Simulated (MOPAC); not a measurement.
**C2H4BrNSi (SMILES BrC[SiH]1C=N1) at PM7-HH (COSMO thf)**

What is the energy difference between two shapes of C2H4BrNSi at PM7-HH (COSMO thf)? 

The calculation is run with MOPAC 23.2.5.

3 further runs of the same task are left out: 3 set aside as unsound or not needed.

### Step 1. The system as given

C2H4BrNSi has 9 atoms, charge 0, and is taken as a singlet. As SMILES, `BrC[SiH]1C=N1`. The shape comes from a force field and isn't a relaxed structure. This is one conformer, not always the lowest.

Bond lengths: Br1–C2 1.993 Å, C2–Si3 1.843 Å, Si3–C4 1.689 Å, Si3–N5 1.805 Å, C4–N5 1.218 Å, C2–H6 1.110 Å, C2–H7 1.113 Å, Si3–H8 1.456 Å, C4–H9 1.124 Å. Some angles: Br1–C2–Si3 110.6°, C2–Si3–C4 118.2°, C2–Si3–N5 103.6°, C4–Si3–N5 40.6°, Si3–C4–N5 74.8°, Si3–N5–C4 64.6°, Br1–C2–H6 106.2°, Br1–C2–H7 103.8°, Si3–C2–H6 112.9°, Si3–C2–H7 115.3°.

### Step 2. Energy and one-electron properties at PM7-HH (COSMO thf)

Input file job.mop:

```
PM7-HH DAMP=0.2 VECTORS ITRY=60 PL PI EPS=7.43 1SCF GEO-OK AUX(PRECISION=9) THREADS=1
C2H4BrNSi
BrC[SiH]1C=N1
Br
C 1 r2
Si 2 r3 1 a3
C 3 r4 2 a4 1 d4
N 4 r5 3 a5 2 d5
H 2 r6 3 a6 4 d6
H 2 r7 6 a7 3 d7
H 3 r8 4 a8 5 d8
H 4 r9 5 a9 3 d9

r2 1.993337
r3 1.842632
a3 110.649760
r4 1.689012
a4 118.210940
d4 -137.274520
r5 1.217718
a5 74.823150
d5 -77.613450
r6 1.110432
a6 112.940940
d6 -18.432300
r7 1.113460
a7 107.230550
d7 -128.147050
r8 1.455995
a8 123.387090
d8 75.195580
r9 1.124258
a9 131.373400
d9 170.785630
```

Started as:

```sh
$ mopac job.mop
```

job.out:

```text
MOPAC v23.2.5
PM7-HH CALCULATION RESULTS
[...]
           Empirical Formula: C2 H4 N Br Si  =     9 atoms
      MOLECULAR POINT GROUP   :   C1
[...]
     SCF FIELD WAS ACHIEVED
[...]
          FINAL HEAT OF FORMATION =         34.42533 KCAL/MOL =     144.03559 KJ/MOL
          VAN DER WAALS AREA      =        137.54 SQUARE ANGSTROMS
          DIELECTRIC ENERGY       =         -0.29668 EV
          COSMO AREA              =        137.54 SQUARE ANGSTROMS
          COSMO VOLUME            =        130.51 CUBIC ANGSTROMS
          IONIZATION POTENTIAL    =         10.044778 EV
          HOMO LUMO ENERGIES (EV) =        -10.045 -0.654
          NO. OF FILLED LEVELS    =         14
          MOLECULAR WEIGHT        =        150.0498         POINT GROUP:  C1
[...]
                             CARTESIAN COORDINATES
   1   Br        0.000000000     0.000000000     0.000000000
   2    C        1.993337000     0.000000000     0.000000000
   3   Si        2.643149394     1.724249558     0.000000000
   4    C        3.947855701     2.085795174    -1.009845412
   5    N        4.433963613     1.504144690    -0.056840197
   6    H        2.302309611    -0.578984731    -0.895752105
   7    H        2.258188552    -0.608902191     0.893803641
   8    H        2.361588912     2.443939589     1.233973823
   9    H        4.424459976     2.635571750    -1.866904414
           Empirical Formula: C2 H4 N Br Si  =     9 atoms
      MOLECULAR POINT GROUP   :   C1
[...]
              NET ATOMIC CHARGES AND DIPOLE CONTRIBUTIONS
  ATOM NO.   TYPE          CHARGE      No. of ELECS.   s-Pop       p-Pop       d-Pop
    1         Br          -0.151621        7.1516     1.95914     5.18879     0.00369
    2          C          -0.364524        4.3645     1.10733     3.25720
    3         Si           0.020107        3.9799     0.76235     2.99048     0.22706
    4          C           0.021169        3.9788     1.12710     2.85173
    5          N          -0.250370        5.2504     1.77833     3.47204
    6          H           0.191414        0.8086     0.80859
    7          H           0.197827        0.8022     0.80217
    8          H           0.076251        0.9237     0.92375
    9          H           0.259746        0.7403     0.74025
 DIPOLE           X         Y         Z       TOTAL
 POINT-CHG.     2.482     1.642    -1.886     3.523
 HYBRID        -0.377    -0.473    -0.752     0.965
 SUM            2.105     1.169    -2.638     3.571
[...]
 * JOB ENDED NORMALLY *
[...]
```

It took 0.04 s on 1 thread of Arm Neoverse N1, shared host.

Atomic charges (e):

| atom | program's own |
| --- | --- |
| Br1 | -0.152 |
| C2 | -0.365 |
| Si3 | +0.020 |
| C4 | +0.021 |
| N5 | -0.250 |
| H6 | +0.191 |
| H7 | +0.198 |
| H8 | +0.076 |
| H9 | +0.260 |

### Step 3. The distorted shape at the same level

Input file run.mop:

```
PL DAMP=0.2 1SCF ITRY=60 GEO-OK PI VECTORS EPS=7.43 PM7-HH AUX(PRECISION=6) THREADS=1
C2H4BrNSi, PM7-HH

Br
C 1 r2
Si 2 r3 1 a3
C 3 r4 2 a4 1 d4
N 4 r5 3 a5 2 d5
H 2 r6 3 a6 4 d6
H 2 r7 6 a7 3 d7
H 3 r8 4 a8 5 d8
H 4 r9 5 a9 3 d9

r2 1.979691
r3 1.826634
a3 111.750330
r4 1.732131
a4 116.972840
d4 -137.159390
r5 1.234301
a5 74.047500
d5 -79.781360
r6 1.097645
a6 113.187700
d6 -13.051220
r7 1.139488
a7 105.052870
d7 -125.544250
r8 1.459545
a8 124.984210
d8 74.378380
r9 1.131556
a9 131.876980
d9 167.227370
```

Started as:

```sh
$ mopac run.mop
```

run.out:

```text
MOPAC v23.2.5
PM7-HH CALCULATION RESULTS
[...]
           Empirical Formula: C2 H4 N Br Si  =     9 atoms
      MOLECULAR POINT GROUP   :   C1
[...]
     SCF FIELD WAS ACHIEVED
[...]
          FINAL HEAT OF FORMATION =         30.04746 KCAL/MOL =     125.71859 KJ/MOL
          VAN DER WAALS AREA      =        137.78 SQUARE ANGSTROMS
          DIELECTRIC ENERGY       =         -0.30016 EV
          COSMO AREA              =        137.78 SQUARE ANGSTROMS
          COSMO VOLUME            =        130.76 CUBIC ANGSTROMS
          IONIZATION POTENTIAL    =         10.007659 EV
          HOMO LUMO ENERGIES (EV) =        -10.008 -0.691
          NO. OF FILLED LEVELS    =         14
          MOLECULAR WEIGHT        =        150.0498         POINT GROUP:  C1
[...]
                             CARTESIAN COORDINATES
   1   Br        0.000000000     0.000000000     0.000000000
   2    C        1.979691000     0.000000000     0.000000000
   3   Si        2.656573586     1.696591210     0.000000000
   4    C        3.999042024     2.006849814    -1.049664658
   5    N        4.469243786     1.451576253    -0.052628784
   6    H        2.345047731    -0.611084033    -0.835413257
   7    H        2.220659274    -0.603770520     0.935857015
   8    H        2.360152601     2.438900962     1.221221700
   9    H        4.487898497     2.560078571    -1.907205486
           Empirical Formula: C2 H4 N Br Si  =     9 atoms
      MOLECULAR POINT GROUP   :   C1
[...]
              NET ATOMIC CHARGES AND DIPOLE CONTRIBUTIONS
  ATOM NO.   TYPE          CHARGE      No. of ELECS.   s-Pop       p-Pop       d-Pop
    1         Br          -0.139963        7.1400     1.95741     5.17879     0.00376
    2          C          -0.378492        4.3785     1.10171     3.27678
    3         Si           0.019871        3.9801     0.76397     2.99239     0.22377
    4          C           0.030728        3.9693     1.14167     2.82761
    5          N          -0.264356        5.2644     1.78675     3.47760
    6          H           0.191238        0.8088     0.80876
    7          H           0.204062        0.7959     0.79594
    8          H           0.076103        0.9239     0.92390
    9          H           0.260809        0.7392     0.73919
 DIPOLE           X         Y         Z       TOTAL
 POINT-CHG.     2.385     1.560    -1.881     3.415
 HYBRID        -0.305    -0.473    -0.714     0.909
 SUM            2.080     1.087    -2.595     3.499
[...]
 * JOB ENDED NORMALLY *
[...]
```

Wall time 0.04 s (1 thread of Arm Neoverse N1, shared host).

Atomic charges (e):

| atom | program's own |
| --- | --- |
| Br1 | -0.140 |
| C2 | -0.378 |
| Si3 | +0.020 |
| C4 | +0.031 |
| N5 | -0.264 |
| H6 | +0.191 |
| H7 | +0.204 |
| H8 | +0.076 |
| H9 | +0.261 |

### Step 4. Summary of results

At PM7-HH (COSMO thf):

```
                              quantity          value
            first shape: dipole moment         3.57 D
              first shape: HOMO energy      -10.04 eV
              first shape: LUMO energy       -0.65 eV
            first shape: HOMO–LUMO gap        9.39 eV
        first shape: heat of formation  34.4 kcal/mol
        distorted shape: dipole moment         3.50 D
          distorted shape: HOMO energy      -10.01 eV
          distorted shape: LUMO energy       -0.69 eV
        distorted shape: HOMO–LUMO gap        9.32 eV
    distorted shape: heat of formation  30.0 kcal/mol
energy change with the atoms displaced      -0.190 eV
```

In words: With the atoms displaced the energy falls by 0.19 eV (18.3 kJ/mol). The first shape isn't relaxed at this level, so the change isn't measured from a minimum.
